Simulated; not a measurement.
# EuSiF: from a guess to a relaxed structure

Where does this trial cell of EuSiF go when cell and atoms are let free?

Computed with an electronic-structure code (DFT PBE, scalar-relativistic, plane waves, PAW, unless a step's input says otherwise).

### Step 1. The starting structure

Symmetry: P4/mmm, No. 123, tetragonal system. Conventional cell: a = 4.073 Å, b = 4.073 Å, c = 3.796 Å, α = 90.00°, β = 90.00°, γ = 90.00°. Around Eu (site symmetry 4/mmm) lie 4 Si at 2.88 Å. Si (site symmetry 4/mmm) has 2 F at 1.90 Å in its first shell of neighbours. F (site symmetry 4/mmm) has 2 Si at 1.90 Å in its first shell of neighbours.

Coordinates:

```
Eu Si F
1.0
     4.07260    0.00000    0.00000
     0.00000    4.07260    0.00000
     0.00000    0.00000    3.79607
Eu Si F
1 1 1
Direct
  0.00000 0.00000 0.50000
  0.50000 0.50000 0.50000
  0.50000 0.50000 0.00000
```

The cell is invented: random cell by space group and Wyckoff sites (P4/mmm, No. 123). The dimensions are guesses.

### Step 2. The guess as it stands, on a coarse mesh

input.yaml reads:

```yaml
crystal:
  lattice:
    - [4.0725982, 0.0, 0.0]
    - [0.0, 4.0725982, 0.0]
    - [0.0, 0.0, 3.79606765]
  atoms:
    - { symbol: Eu, position: [0.0, 0.0, 0.5], spin: 7.0 }
    - { symbol: Si, position: [0.5, 0.5, 0.5] }
    - { symbol: F, position: [0.5, 0.5, 0.0] }
basis:
  ecutwfc: 420
kpoints:
  mp_grid: { grid: [4, 4, 4] }
hamiltonian:
  xc: pbe
scf:
  occupations: { method: gaussian, width: 0.1 }
  lower_state_search: "off"
output:
  forces: true
  stress: true
  eigenvalues: true
  populations: true
magnetization:
  spin_polarized: true
```

Command:

```bash
dft run input.yaml --threads 1 --pin off --max-ram 2560MiB --backend cpu --events-out ev --progress --plain --runs-dir out
```

What it wrote, cut to the lines that bear on the results:

```text
Warning: RAYON_NUM_THREADS=1 ignored (pool sized by the plan → 1); use --threads N
Eu: projections on atomic orbitals take those of the free atom [Kr 4d10] 4f7 5s2 5p6 5d0 6s2, of charge +0.00 (hamiltonian.pseudopotentials.projection_atoms); the dataset's partial waves leave at most 1.0e-3 of an orbital's norm unspanned inside its sphere
[...]
Pseudopotentials: kind: paw
Pseudopotential: Eu, paw, valence charge 17, recommended cutoff 420 eV (normal), Eu.paw
Pseudopotential: Si, paw, valence charge 4, recommended cutoff 420 eV (normal), Si.paw
Pseudopotential: F, paw, valence charge 7, recommended cutoff 420 eV (normal), F.paw
Functional definition: PBE
[...]
Crystal: 3 atoms, lattice volume = 62.962 Å³
Basis set: ecut = 420 eV, 1245 PW (Γ), exchange–correlation on 60×60×54 points (8 copies of the dense FFT grid, shifted against one another)
Bands: 22, of which v1, the nominal top of the filled ones, is band 14 counted from 1 (13 counted from 0)
Symmetry: 16 space group operations
Space group: P4/mmm (ITA 123), of the structure as read, at distance tolerance 4.0e-5 Å
Magnetic group: BNS 123.339 (UNI 999), of the structure as read, at distance tolerance 4.0e-5 Å
k-points: 18 of 64
[...]
Starting moments: Σ|m| = 7 μB on 1 of 3 sites
[...]
SCF iter  21: F=-10209.665926 eV  HF=-10209.665926 eV  |F-HF|=1.75e-9  |Δ(HF+E_count)|=  3.71e-10  Δρ=1.40e-6 (↑1.40e-6 ↓1.15e-6)  dr2=3.42e-9  dr2_m=5.08e-10  M=7.805 μB ∫|m|=7.806 μB  ethr=1.84e-10  ⟨swp⟩=2.1  Hψ=2239  notcnv=0
[...]
SCF converged after 21 iterations
an eigenvalue changed by more than its tolerance at an iteration that met the thresholds in force, so the SCF went on 1 time: the last check found none over its tolerance
Magnetization: 7.8049 μB (17.9025 up, 10.0975 down)
Absolute magnetization: 7.8058 μB (∫|ρ↑−ρ↓|, with the PAW one-centre terms)
Spin contamination: 0.0148 ħ² per cell (⟨S²⟩ above its minimum at these occupations)
Per-site moments (μB) at R_I (Å): [(6.812034794729723, 1.1879017442606026), (0.05522585720541254, 0.7829389528125), (0.03742112268160677, 0.7829389528125)]
Free energy (F): -10209.665926 eV
[...]
E sigma→0 (E₀):  -10209.657521 eV
Entropy (-TS):   -0.016809 eV (-5.603 meV/atom)
Fermi energy:    9.312662 eV
[...]
--- Forces (eV/Å), atoms counted from 1 ---
  atom   1  Eu     0.00000000     0.00000000     0.00000000
  atom   2  Si    -0.00000000    -0.00000000     0.00000000
  atom   3  F      0.00000000    -0.00000000    -0.00000000
[...]
--- Stress (GPa, compression-positive) ---
        9.566322      -0.000000      -0.000000
       -0.000000       9.566322       0.000000
       -0.000000       0.000000      16.233962
  P = ⅓ Tr σ = 11.7889 GPa (117.889 kbar)
--- Band table (eV; the first three rows and the last of 36) ---
[... band rows left out ...]
[...]
--- Löwdin populations: 3 sites ---
  site symbol       q [e]    m [muB]
     0     Eu     16.8966     7.4173
     1     Si      3.5786     0.3241
     2      F      7.4162     0.0409
  spilling = 0.003878 (of n_electrons = 28.000000)
```

Run time: 3.4 s. Hardware: 1 thread of Intel Xeon 6975P-C (Granite Rapids), shared host; peak memory 0.4 GiB.

Per atom:

```csv
atom,moment in the atom's sphere (μB),Löwdin electrons
Eu1,6.81,16.90
Si2,0.06,3.58
F3,0.04,7.42
```

The probe gives pressure 11.8 GPa, largest force 0.00 eV/Å, gap on this mesh none (metal). A cheap, loose relaxation comes first.

### Step 3. Rough relaxation on the coarse mesh

Edit input.yaml of step 2 so:

```diff
@@ -25 +25,6 @@
   spin_polarized: true
+relax:
+  adjacent_minimum: "off"
+  f_tol: 0.04
+  max_steps: 70
+  cell: { stress_tol: 0.4 }
```

Command:

```bash
dft run input.yaml --threads 1 --pin off --max-ram 2560MiB --backend cpu --events-out ev --progress --plain --runs-dir out
```

What it wrote:

```text
Warning: RAYON_NUM_THREADS=1 ignored (pool sized by the plan → 1); use --threads N
Eu: projections on atomic orbitals take those of the free atom [Kr 4d10] 4f7 5s2 5p6 5d0 6s2, of charge +0.00 (hamiltonian.pseudopotentials.projection_atoms); the dataset's partial waves leave at most 1.0e-3 of an orbital's norm unspanned inside its sphere
Engine: dft, x86_64-unknown-linux-gnu
[... 5 set-up lines as earlier in the session ...]
  parameter kappa = 0.804
  parameter beta = 0.06672455060314922
  exchange = pbe_x(kappa = kappa, mu = beta*pi^2/3)
  correlation = pbe_c(beta = beta)
Crystal: 3 atoms, lattice volume = 62.962 Å³
Basis set: ecut = 420 eV, 1245 PW (Γ), exchange–correlation on 60×60×54 points (8 copies of the dense FFT grid, shifted against one another)
Bands: 22, of which v1, the nominal top of the filled ones, is band 14 counted from 1 (13 counted from 0)
[... 2 set-up lines as earlier in the session ...]
Magnetic group: BNS 123.339 (UNI 999), of the structure as read, at distance tolerance 4.0e-5 Å
k-points: 18 of 64
Non-local potential: Eu, projectors of the file, l = 0: 3, l = 1: 2, l = 2: 2, l = 3: 3
Non-local potential: Si, projectors of the file, l = 0: 2, l = 1: 2, l = 2: 2
Non-local potential: F, projectors of the file, l = 0: 2, l = 1: 2, l = 2: 1
PAW form: soft (Blöchl's): semilocal exchange-correlation on the pseudo side does not see the compensation charge
PAW one-centre angular grid: Eu, 590 points (default); XC on 64 Gauss nodes
PAW one-centre angular grid: Si, 110 points (default); XC on 64 Gauss nodes
PAW one-centre angular grid: F, 110 points (default); XC on 64 Gauss nodes
Initial density: superposition of atomic densities (chi_scale 0.1, normalization cell, long waves kept (reshape's long-wave potential 0.14 eV rms))
Starting moments: Σ|m| = 7 μB on 1 of 3 sites
Initial wavefunctions: pseudopotential atomic-orbital guess
Functional: x = pbe(κ = 0.804, μ = 0.2195149727645171), c = pbe(β = 0.06672455060314922)
SCF iter   1: F=—  HF=-10212.339807 eV  |F-HF|=—  |Δ(HF+E_count)|=         —  Δρ=2.78e-1 (↑2.78e-1 ↓1.40e-1)  dr2=4.20e1  dr2_m=1.97e1  M=6.997 μB ∫|m|=6.999 μB  β_m=1.00  ethr=3.10e-3  ⟨swp⟩=5.8  Hψ=4056  notcnv=0
preconditioner: auto → Kerker (q_TF=auto, 2.384 Å⁻¹)  [metal: Δε(μ)=0.021 eV  Ē_g=10.287 eV  σ=0.100 eV  W_gap=0.12  n_scr=18 (ndim 8)  ℏωp=23.9 eV  f_vac=0.000  D(μ)=8.95/eV (n_scr^D=138)]
spin=Collinear: Kerker preconditioning applied to the charge; magnetization (m = ρ↑ − ρ↓) channel mixes plain (no charge-response kernel on spin).
SCF iter   2: F=—  HF=-10207.939153 eV  |F-HF|=—  |Δ(HF+E_count)|=    4.40e0  Δρ=1.08e-1 (↑1.08e-1 ↓9.30e-2)  dr2=2.18e1  dr2_m=1.04e-1  M=5.913 μB ∫|m|=5.977 μB  β_m=0.30  ethr=3.10e-3  ⟨swp⟩=4.1  Hψ=2460  notcnv=0  defer=24
SCF iter   3: F=—  HF=-10209.082485 eV  |F-HF|=—  |Δ(HF+E_count)|=    1.14e0  Δρ=1.32e-1 (↑1.32e-1 ↓6.75e-2)  dr2=5.19e0  dr2_m=5.52e0  M=7.444 μB ∫|m|=7.447 μB  β_m=1.00  ethr=3.10e-3  ⟨swp⟩=3.7  Hψ=2342  notcnv=0  defer=38
SCF iter   4: F=—  HF=-10206.834946 eV  |F-HF|=—  |Δ(HF+E_count)|=    2.25e0  Δρ=5.05e-2 (↑5.05e-2 ↓1.44e-2)  dr2=2.92e0  dr2_m=3.95e-1  M=7.601 μB ∫|m|=7.602 μB  β_m=1.00  ethr=3.10e-3  ⟨swp⟩=2.6  Hψ=1510  notcnv=0  defer=41
SCF iter   5: F=—  HF=-10209.258143 eV  |F-HF|=—  |Δ(HF+E_count)|=    2.42e0  Δρ=2.99e-1 (↑2.99e-1 ↓2.43e-2)  dr2=5.10e1  dr2_m=1.29e1  M=4.880 μB ∫|m|=4.937 μB  β_m=0.30  ethr=3.10e-3  ⟨swp⟩=3.9  Hψ=2312  notcnv=0  defer=30
SCF iter   6: F=—  HF=-10208.685185 eV  |F-HF|=—  |Δ(HF+E_count)|=   5.73e-1  Δρ=7.52e-2 (↑7.52e-2 ↓2.79e-2)  dr2=1.59e0  dr2_m=1.50e0  M=7.757 μB ∫|m|=7.758 μB  β_m=1.00  ethr=3.10e-3  ⟨swp⟩=3.5  Hψ=2126  notcnv=0  defer=32
SCF iter   7: F=—  HF=-10209.337565 eV  |F-HF|=—  |Δ(HF+E_count)|=   6.52e-1  Δρ=5.74e-2 (↑5.74e-2 ↓8.17e-3)  dr2=2.35e0  dr2_m=4.16e-1  M=7.960 μB ∫|m|=7.961 μB  β_m=1.00  ethr=3.10e-3  ⟨swp⟩=2.0  Hψ=1116  notcnv=0  defer=31
SCF iter   8: F=—  HF=-10209.844908 eV  |F-HF|=—  |Δ(HF+E_count)|=   5.07e-1  Δρ=5.63e-2 (↑5.63e-2 ↓8.62e-3)  dr2=2.14e0  dr2_m=3.87e-1  M=7.975 μB ∫|m|=7.976 μB  β_m=0.30  ethr=3.10e-3  ⟨swp⟩=2.3  Hψ=1097  notcnv=0  defer=32
Mixer restart at iter 8: flushing history
spin-set hold released at iteration 8 (site moments contracting): the magnetisation degrees of freedom join the quasi-Newton model from the next iteration; the mixer history was flushed
SCF iter   9: F=—  HF=-10209.605219 eV  |F-HF|=—  |Δ(HF+E_count)|=   2.40e-1  Δρ=7.16e-3 (↑7.16e-3 ↓6.13e-3)  dr2=4.03e-2  dr2_m=1.59e-2  M=7.767 μB ∫|m|=7.768 μB  β_m=0.32  ethr=3.10e-3  ⟨swp⟩=3.4  Hψ=1770  notcnv=0  defer=26
SCF iter  10: F=—  HF=-10209.649219 eV  |F-HF|=—  |Δ(HF+E_count)|=   4.40e-2  Δρ=1.50e-2 (↑1.50e-2 ↓4.83e-3)  dr2=2.28e-1  dr2_m=2.19e-2  M=7.881 μB ∫|m|=7.881 μB  β_m=0.32  ethr=1.44e-4  ⟨swp⟩=2.3  Hψ=1617  notcnv=0  defer=23
SCF iter  11: F=—  HF=-10209.722105 eV  |F-HF|=—  |Δ(HF+E_count)|=   7.29e-2  Δρ=5.04e-2 (↑5.04e-2 ↓6.43e-3)  dr2=1.33e0  dr2_m=4.00e-1  M=7.382 μB ∫|m|=7.383 μB  β_m=0.61  ethr=1.44e-4  ⟨swp⟩=3.3  Hψ=1779  notcnv=0  defer=22  recentre
SCF iter  12: F=—  HF=-10209.666862 eV  |F-HF|=—  |Δ(HF+E_count)|=   5.52e-2  Δρ=3.66e-3 (↑3.66e-3 ↓1.31e-3)  dr2=2.02e-2  dr2_m=1.15e-3  M=7.832 μB ∫|m|=7.832 μB  β_m=0.65  ethr=1.44e-4  ⟨swp⟩=2.7  Hψ=1740  notcnv=0  defer=22
SCF iter  13: F=—  HF=-10209.665944 eV  |F-HF|=—  |Δ(HF+E_count)|=   9.18e-4  Δρ=7.61e-4 (↑7.61e-4 ↓3.63e-4)  dr2=1.43e-3  dr2_m=6.49e-5  M=7.804 μB ∫|m|=7.804 μB  β_m=0.68  ethr=7.21e-5  ⟨swp⟩=1.5  Hψ=856  notcnv=0  defer=22
SCF iter  14: F=—  HF=-10209.665939 eV  |F-HF|=—  |Δ(HF+E_count)|=   4.44e-6  Δρ=1.05e-3 (↑1.05e-3 ↓2.55e-4)  dr2=6.77e-4  dr2_m=2.06e-4  M=7.807 μB ∫|m|=7.807 μB  β_m=0.84  ethr=5.10e-6  ⟨swp⟩=1.9  Hψ=954  notcnv=0  defer=22
SCF iter  15: F=—  HF=-10209.666018 eV  |F-HF|=—  |Δ(HF+E_count)|=   7.93e-5  Δρ=1.34e-3 (↑1.34e-3 ↓1.91e-4)  dr2=1.12e-3  dr2_m=2.65e-4  M=7.812 μB ∫|m|=7.813 μB  β_m=0.92  ethr=2.42e-6  ⟨swp⟩=1.0  Hψ=783  notcnv=0  defer=22
SCF iter  16: F=—  HF=-10209.666022 eV  |F-HF|=—  |Δ(HF+E_count)|=   3.05e-6  Δρ=1.31e-3 (↑1.31e-3 ↓1.74e-4)  dr2=1.04e-3  dr2_m=2.55e-4  M=7.813 μB ∫|m|=7.814 μB  β_m=0.79  ethr=2.42e-6  ⟨swp⟩=1.0  Hψ=769  notcnv=0  defer=22
SCF iter  17: F=—  HF=-10209.665954 eV  |F-HF|=—  |Δ(HF+E_count)|=   6.79e-5  Δρ=3.99e-4 (↑3.99e-4 ↓7.43e-5)  dr2=1.13e-4  dr2_m=2.26e-5  M=7.807 μB ∫|m|=7.808 μB  β_m=0.65  ethr=2.42e-6  ⟨swp⟩=1.0  Hψ=768  notcnv=0  defer=22
SCF iter  18: F=—  HF=-10209.665945 eV  |F-HF|=—  |Δ(HF+E_count)|=   8.52e-6  Δρ=8.50e-5 (↑8.50e-5 ↓2.07e-5)  dr2=4.47e-6  dr2_m=1.23e-6  M=7.805 μB ∫|m|=7.806 μB  β_m=0.77  ethr=4.05e-7  ⟨swp⟩=1.0  Hψ=777  notcnv=0  defer=22
SCF iter  19: F=—  HF=-10209.665926 eV  |F-HF|=—  |Δ(HF+E_count)|=   1.95e-5  Δρ=9.44e-6 (↑9.44e-6 ↓4.14e-6)  dr2=1.08e-7  dr2_m=1.22e-8  M=7.805 μB ∫|m|=7.805 μB  β_m=0.89  ethr=1.60e-8  ⟨swp⟩=2.2  Hψ=1064  notcnv=0  defer=22
iter 20 did not close the SCF: its close was put off until two iterations running show no level that it waits for move by more than its bar (scf_convergence_deferred on its scf_iter line)
SCF iter  20: F=-10209.665926 eV  HF=-10209.665926 eV  |F-HF|=4.67e-8  |Δ(HF+E_count)|=   2.11e-8  Δρ=7.78e-6 (↑7.78e-6 ↓3.33e-6)  dr2=5.09e-8  dr2_m=1.03e-8  M=7.805 μB ∫|m|=7.806 μB  β_m=0.85  ethr=3.57e-10  ⟨swp⟩=7.6  Hψ=3524  notcnv=0
iter 21 did not close the SCF: its close was put off until two iterations running show no level that it waits for move by more than its bar (scf_convergence_deferred on its scf_iter line)
SCF iter  21: F=-10209.665926 eV  HF=-10209.665926 eV  |F-HF|=1.74e-9  |Δ(HF+E_count)|=  4.11e-10  Δρ=1.40e-6 (↑1.40e-6 ↓1.14e-6)  dr2=3.40e-9  dr2_m=5.07e-10  M=7.805 μB ∫|m|=7.806 μB  β_m=0.90  ethr=1.82e-10  ⟨swp⟩=2.2  Hψ=2249  notcnv=0
SCF iter  22: F=-10209.665926 eV  HF=-10209.665926 eV  |F-HF|=1.13e-8  |Δ(HF+E_count)|=   1.00e-9  Δρ=3.89e-6 (↑3.89e-6 ↓1.03e-6)  dr2=1.04e-8  dr2_m=2.20e-9  M=7.805 μB ∫|m|=7.806 μB  ethr=1.21e-11  ⟨swp⟩=1.6  Hψ=2194  notcnv=0
SCF 1 converged in 22 iterations: F = -10209.665926 eV  dr2 = 1.04e-8
relax step   1: F+E_penalty+E_count = -10209.66592557 eV  Δ(F+E_penalty+E_count) = +0.000e0 eV  max|allowed force component| = 2.131e-28 eV/Å  Δτ_max = 0.0000 Å  P = +11.789 GPa  Ω = 62.962 Å³  (22 SCF iters, dr2 threshold 1.00e-7 eV, accepted)
[... from here on, the SCF cycles and remarks between the steps are left out ...]
relax step   2: F+E_penalty+E_count = -10209.99371773 eV  Δ(F+E_penalty+E_count) = -3.278e-1 eV  max|allowed force component| = 6.245e-30 eV/Å  Δτ_max = 0.0000 Å  P = +4.414 GPa  Ω = 70.866 Å³  energy of the carried Pulay correction = -1.062e-2 eV  (14 SCF iters, dr2 threshold 3.00e-7 eV, accepted)
relax step   3: F+E_penalty+E_count = -10210.10131984 eV  Δ(F+E_penalty+E_count) = -1.076e-1 eV  max|allowed force component| = 2.630e-31 eV/Å  Δτ_max = 0.0000 Å  P = +0.987 GPa  Ω = 75.539 Å³  energy of the carried Pulay correction = -1.600e-2 eV  (14 SCF iters, dr2 threshold 3.00e-7 eV, accepted)
relax step   4: F+E_penalty+E_count = -10210.13534291 eV  Δ(F+E_penalty+E_count) = -3.402e-2 eV  max|allowed force component| = 8.513e-30 eV/Å  Δτ_max = 0.0000 Å  P = +0.215 GPa  Ω = 76.904 Å³  energy of the carried Pulay correction = -1.725e-2 eV  (12 SCF iters, dr2 threshold 3.00e-7 eV, accepted)
relax step   5: F+E_penalty+E_count = -10210.14625431 eV  Δ(F+E_penalty+E_count) = -1.091e-2 eV  max|allowed force component| = 4.240e-30 eV/Å  Δτ_max = 0.0000 Å  P = -0.098 GPa  Ω = 77.706 Å³  energy of the carried Pulay correction = -1.760e-2 eV  (16 SCF iters, dr2 threshold 3.00e-7 eV, accepted)
relax step   6: F+E_penalty+E_count = -10210.14857333 eV  Δ(F+E_penalty+E_count) = -2.319e-3 eV  max|allowed force component| = 2.104e-30 eV/Å  Δτ_max = 0.0000 Å  P = -0.001 GPa  Ω = 77.480 Å³  energy of the carried Pulay correction = -1.753e-2 eV  (10 SCF iters, dr2 threshold 3.00e-7 eV, accepted)
relax step   7: F+E_penalty+E_count = -10210.21723379 eV  Δ(F+E_penalty+E_count) = -6.866e-2 eV  max|allowed force component| = 1.492e-29 eV/Å  Δτ_max = 0.0000 Å  P = +1.275 GPa  Ω = 77.480 Å³  stress off target by 1.91e0 GPa  SCF on the basis re-selected at this cell (its energy is not comparable with the rows above)  (11 SCF iters)
relax step   8: F+E_penalty+E_count = -10210.22425603 eV  Δ(F+E_penalty+E_count) = -7.022e-3 eV  max|allowed force component| = 4.109e-30 eV/Å  Δτ_max = 0.0000 Å  P = -0.458 GPa  Ω = 81.712 Å³  energy of the carried Pulay correction = -6.343e-3 eV  (11 SCF iters, dr2 threshold 3.00e-7 eV, accepted)
relax step   9: F+E_penalty+E_count = -10210.22910905 eV  Δ(F+E_penalty+E_count) = -4.853e-3 eV  max|allowed force component| = 4.142e-30 eV/Å  Δτ_max = 0.0000 Å  P = +0.026 GPa  Ω = 80.566 Å³  energy of the carried Pulay correction = -4.181e-3 eV  (9 SCF iters, dr2 threshold 3.00e-7 eV, accepted)
relax step  10: F+E_penalty+E_count = -10210.23350390 eV  Δ(F+E_penalty+E_count) = -4.395e-3 eV  max|allowed force component| = 2.966e-30 eV/Å  Δτ_max = 0.0000 Å  P = +0.041 GPa  Ω = 80.566 Å³  stress off target by 6.69e-2 GPa  SCF on the basis re-selected at this cell (its energy is not comparable with the rows above)  (7 SCF iters)
basis re-selected at this cell: Δ(F+E_penalty+E_count) = -4.395e-3 eV, ΔP = +0.015 GPa vs the last step (what re-selecting the basis moved, of the pressure what is left beyond the Pulay correction that the steps carried, after the strain that the cell walked since its last selection, with what the two solves' SCF thresholds leave and, on support functions, any second-order correction that the steps lacked; it is no measure of the basis error at this ecutwfc). This SCF's stress stands 6.69e-2 GPa from its target on what of the cell is left free (relax.cell.stress_tol is 4.00e-1 GPa) and its largest allowed force component is 2.97e-30 eV/Å (relax.f_tol is 4.00e-2 eV/Å): within both
SCF converged after 7 iterations
Magnetization: 7.3042 μB (17.6521 up, 10.3479 down)
Absolute magnetization: 7.3048 μB (∫|ρ↑−ρ↓|, with the PAW one-centre terms)
Spin contamination: 0.0137 ħ² per cell (⟨S²⟩ above its minimum at these occupations)
Per-site moments (μB) at R_I (Å): [(6.799573606158623, 1.2542971889168646), (0.04754451468540815, 0.8985898727676184), (0.020802486703557995, 0.8985898727676184)]
Free energy (F): -10210.233504 eV
Harris-Foulkes:  -10210.233504 eV  (|F-HF|=3.22e-10)
Internal energy: -10210.216480 eV  (E = F + TS)
E sigma→0 (E₀):  -10210.224992 eV
Entropy (-TS):   -0.017024 eV (-5.675 meV/atom)
Fermi energy:    6.561536 eV
--- Per-component energies (eV) ---
  E_band       = -109.787256
  E_kinetic    = 595.668482
  E_local      = -3029.000125  (includes V_loc(G=0)·N_el)
  E_nonlocal   = 571.736307
  E_hartree    = 1195.507625
  E_xc         = -311.572311
  E_vxc        = -350.775646  (∫ρ·V_xc dr)
  E_paw        = -7099.390005  (= ΣΔE_a)
  E_vpaw       = -288.431614  (= ΣTr[D̂ρ^β])
  E_aug_tail   = 0.002046  (compensation charges beyond the density's cutoff)
  E_ewald      = -2133.168499
  E_smearing   = -0.017024  (= −TS)
  E_closure    = -0.000000  (closes the sum)
  Σ components = -10210.233504   (vs F -10210.233504, Δ=0.00e0)
--- Forces (eV/Å), atoms counted from 1 ---
  atom   1  Eu     0.00000000     0.00000000     0.00000000
  atom   2  Si     0.00000000     0.00000000     0.00000000
  atom   3  F     -0.00000000     0.00000000     0.00000000
  max |Σ_I F_I| component: 5.67e-31 eV/Å
--- Stress (GPa, compression-positive) ---
        0.066877       0.000000      -0.000000
        0.000000       0.066877       0.000000
       -0.000000       0.000000      -0.011162
  P = ⅓ Tr σ = 0.0409 GPa (0.409 kbar)
--- Band table (eV; the first three rows and the last of 36) ---
  k-point 0 ↑: bands = ["-34.9551", "-17.2604", "-13.9478", "-13.5866", "-13.5866", "-0.4285", "-0.3250", "1.3755", "1.3755", "5.9992", "5.9992", "6.1544", "6.1940", "6.1974", "6.1975", "6.1975", "6.3879", "6.7223", "8.2413", "8.2413", "9.0730", "9.8575"]
  k-point 1 ↑: bands = ["-34.9539", "-17.2514", "-13.9816", "-13.5834", "-13.5834", "-1.8090", "1.4160", "1.4160", "1.5826", "5.9637", "5.9637", "6.1190", "6.1809", "6.1932", "6.2076", "6.2076", "6.8731", "6.9224", "8.0639", "8.0639", "9.1290", "9.4955"]
  k-point 2 ↑: bands = ["-34.9528", "-17.2423", "-14.0151", "-13.5803", "-13.5803", "-2.3284", "1.4581", "1.4581", "2.8915", "5.9223", "5.9223", "6.0367", "6.1717", "6.1892", "6.2193", "6.2193", "6.7590", "7.0349", "7.8989", "7.8989", "9.1866", "9.1972"]
  k-point 17 ↓: bands = ["-31.8485", "-17.1937", "-11.7040", "-11.3686", "-11.3686", "-1.9088", "1.3083", "1.3083", "3.6143", "6.3700", "6.3700", "8.5556", "8.5556", "8.8680", "10.5616", "10.8321", "10.8321", "10.9355", "10.9355", "10.9611", "11.0135", "11.2244"]
--- Relaxed structure (8 steps of the walk, 8 accepted, 2 SCFs on fresh bases) ---
  F+E_penalty+E_count = -10210.23350390 eV   max|allowed force component| = 2.966e-30 eV/Å   (the final SCF, on the basis selected at the relaxed cell)
  cell:  # Å, volume = 80.5658 Å³
    - [4.300228111061037, -2.957406015239462e-34, 2.0578550559078507e-33]
    - [4.9290100253991025e-34, 4.300228111061037, -3.950909598483968e-34]
    - [2.285678043485249e-33, -3.682641738357465e-34, 4.356799383115726]
  atoms:
    - { symbol: Eu, position: [4.464675817103831e-34, 4.5694647511229137e-35, 0.49999999999999994] }
    - { symbol: Si, position: [0.5, 0.5, 0.49999999999999994] }
    - { symbol: F, position: [0.5, 0.5, -1.056976434760525e-36] }
--- Löwdin populations: 3 sites ---
  site symbol       q [e]    m [muB]
     0     Eu     16.5052     7.0654
     1     Si      3.9080     0.2006
     2      F      7.4934     0.0227
  spilling = 0.003332 (of n_electrons = 28.000000)
```

Run time: 25 s. Hardware: 1 thread of Intel Xeon 6975P-C (Granite Rapids), shared host; peak memory 0.44 GiB.

The steps of the relaxation:

```csv
step,energy from step 1 (eV/cell),largest force component (eV/Å),pressure (GPa),volume (Å³)
1,0.0000,0.0000,11.79,62.96
2,-0.3278,0.0000,4.41,70.87
3,-0.4354,0.0000,0.99,75.54
4,-0.4694,0.0000,0.21,76.90
5,-0.4803,0.0000,-0.10,77.71
6,-0.4826,0.0000,0.00,77.48
7,-0.5513,0.0000,1.27,77.48
8,-0.5583,0.0000,-0.46,81.71
9,-0.5632,0.0000,0.03,80.57
10,-0.5676,0.0000,0.04,80.57
```

Step 1 is the start. Steps 7, 10 each repeat the geometry before them on a plane-wave basis chosen anew, so the energy can jump there without any move.

|  | before | after | change |
| --- | --- | --- | --- |
| a (Å) | 4.073 | 4.300 | +5.6 % |
| b (Å) | 4.073 | 4.300 | +5.6 % |
| c (Å) | 3.796 | 4.357 | +14.8 % |
| volume (Å³/atom) | 20.99 | 26.86 | +28.0 % |
| shortest distance (Å) | 1.898 | 2.178 | +14.8 % |
| space group (0.01 Å) | P4/mmm | P4/mmm | same |


The run keeps the 16 symmetry operations of the start, so it could not have lowered the symmetry.

Site by site:

```csv
atom,moment in the atom's sphere (μB),Löwdin electrons
Eu1,6.80,16.51
Si2,0.05,3.91
F3,0.02,7.49
```

(Continued in part 2 of 2.)
